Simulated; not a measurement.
# ZnNi: a line through a two-coordinate scan

An exercise on one series of results from a longer session: the logs are not shown, and one member is left open.

Program: an electronic-structure code. Level of theory: DFT PBE, scalar-relativistic, plane waves, PAW. These are calculated values, not measurements.

16 further runs of the same task are left out: 16 set aside as unsound or not needed.

### Starting point

It takes space group P4/mmm (No. 123, tetragonal). The conventional cell has a = 2.708 Å, b = 2.708 Å, c = 3.292 Å, α = 90.00°, β = 90.00°, γ = 90.00°. Around Zn (site symmetry 4/mmm) lie 8 Ni at 2.53 Å and 4 Zn at 2.71 Å. Ni (site symmetry 4/mmm) has 8 Zn at 2.53 Å and 4 Ni at 2.71 Å as nearest neighbours.

Structure file:

```cif
data_structure
_symmetry_space_group_name_H-M 'P4/mmm'
_symmetry_Int_Tables_number 123
_cell_length_a 2.7079
_cell_length_b 2.7079
_cell_length_c 3.2922
_cell_angle_alpha 90.000
_cell_angle_beta 90.000
_cell_angle_gamma 90.000
_cell_volume 24.14
loop_
_atom_site_label
_atom_site_type_symbol
_atom_site_symmetry_multiplicity
_atom_site_Wyckoff_symbol
_atom_site_fract_x
_atom_site_fract_y
_atom_site_fract_z
_atom_site_occupancy
Zn1 Zn 1 d 0.50000 0.50000 0.50000 1
Ni1 Ni 1 a 0.00000 0.00000 0.00000 1
```

It goes back to an entry of the Materials Project, which need not be the stable form.

This cell was relaxed beforehand with the same method: volume 12.07 Å³/atom, gap on the mesh none (metal).

### What is varied

The energy is mapped over volume and the cell's shape.

First coordinate, volume per atom: 7 values from 10.62 to 13.52 Å³. Second coordinate, c/a of the conventional cell: 7 values from 1.122 to 1.317.

Nothing else is relaxed (symmetry fixes all fractional coordinates). Energies count from the relaxed crystal. Points are written as (first, second).

The first run:

input.yaml

```yaml
crystal:
  lattice:
    - [1.8184148652, -1.829358889, 0.2010705867]
    - [1.8184148652, 1.829358889, 0.2010705867]
    - [-0.3646441636, 0.0, 3.2979896876]
  atoms:
    - { symbol: Zn, position: [0.5, 0.5, 0.5] }
    - { symbol: Ni, position: [0.0, 0.0, 0.0] }
basis:
  ecutwfc: 520.0
kpoints:
  mp_grid: { grid: [18, 18, 16] }
hamiltonian:
  xc: pbe
scf:
  occupations: { method: gaussian, width: 0.15 }
output:
  forces: true
  stress: true
  eigenvalues: true
```

Command:

```bash
dft run input.yaml --threads 2 --pin off --max-ram 4096MiB --backend cpu --events-out ev --progress --plain --runs-dir out
```

Among the steps run: Point (11.11 Å³, 1.282); Grid point (11.59 Å³, 1.282); Point (12.07 Å³, 1.282); The run at (13.04 Å³, 1.282); Point (13.52 Å³, 1.282).

One table of the session follows, with a row left open; its other results are not shown here.

| volume per atom (Å³) | energy (meV/atom) | slope (meV/atom per Å³) | pressure (GPa) |
| --- | --- | --- | --- |
| 10.62 | 108 | −162 | 25.9 |
| 11.11 | 46 | −95 | 15.2 |
| 11.59 | 14 | −42 | 6.8 |
| 12.07 | 3.7 | −1 | 0.1 |
| 12.55 | 11 | 32 | −5.1 |
| 13.04 | ? | ? | ? |
| 13.52 | 67 | 78 | −12.6 |

Q: Estimate the row for volume per atom (Å³) = 13.04 from the others.

Worked estimate for «energy (meV/atom)». A straight line through the neighbours (12.55, 11) and (13.52, 67) gives 11 + (67 − 11) × (13.04 − 12.55) / (13.52 − 12.55) = 39; a parabola fitted to 3 rows on both sides gives 32.

As computed: energy (meV/atom): 33; slope (meV/atom per Å³): 58; pressure (GPa): −9.3. In «energy (meV/atom)» the line misses by +6 and the parabola by -1.

Energies count from the relaxed crystal. Rows without a step come from runs not printed here or follow by symmetry. Slopes come from the forces (and the stress, where the cell changes), not from differences of energies.

**Reading.** The lowest point of the line is at 12.07 Å³, 3.7 meV/atom from the zero. Energies and slopes round the minimum, fitted together, put the minimum at 12.082 Å³, with a curvature of about 76 meV/atom per (Å³)². V·d²E/dV² there is about 150 GPa, a bulk modulus under this line's constraint. The well is lopsided: two grid steps out, the energy rises by 43 meV/atom towards smaller values and 30 meV/atom towards larger ones. The highest point computed, at 10.62 Å³, lies 104 meV/atom above the lowest. This is one cut through a surface in two coordinates; the map's lowest point lies off it. The final runs have no spin polarisation, so no magnetic state was tried and one may lie lower.

To keep in mind: Warnings in the runs' records: near symmetry operations not taken.

Cost: 7 timed runs behind this (inputs of 2 atoms) took 13 s to 13 min of wall time each (median 18 s), on 2 threads of Intel Xeon Platinum 8488C (Sapphire Rapids). Of these: PBE single point (5 runs), 13 to 19 s each; PBE cell relaxation, 3.6 min. The times give a sense of scale, and aren't a controlled comparison. The hosts were shared, and the program was a development build.
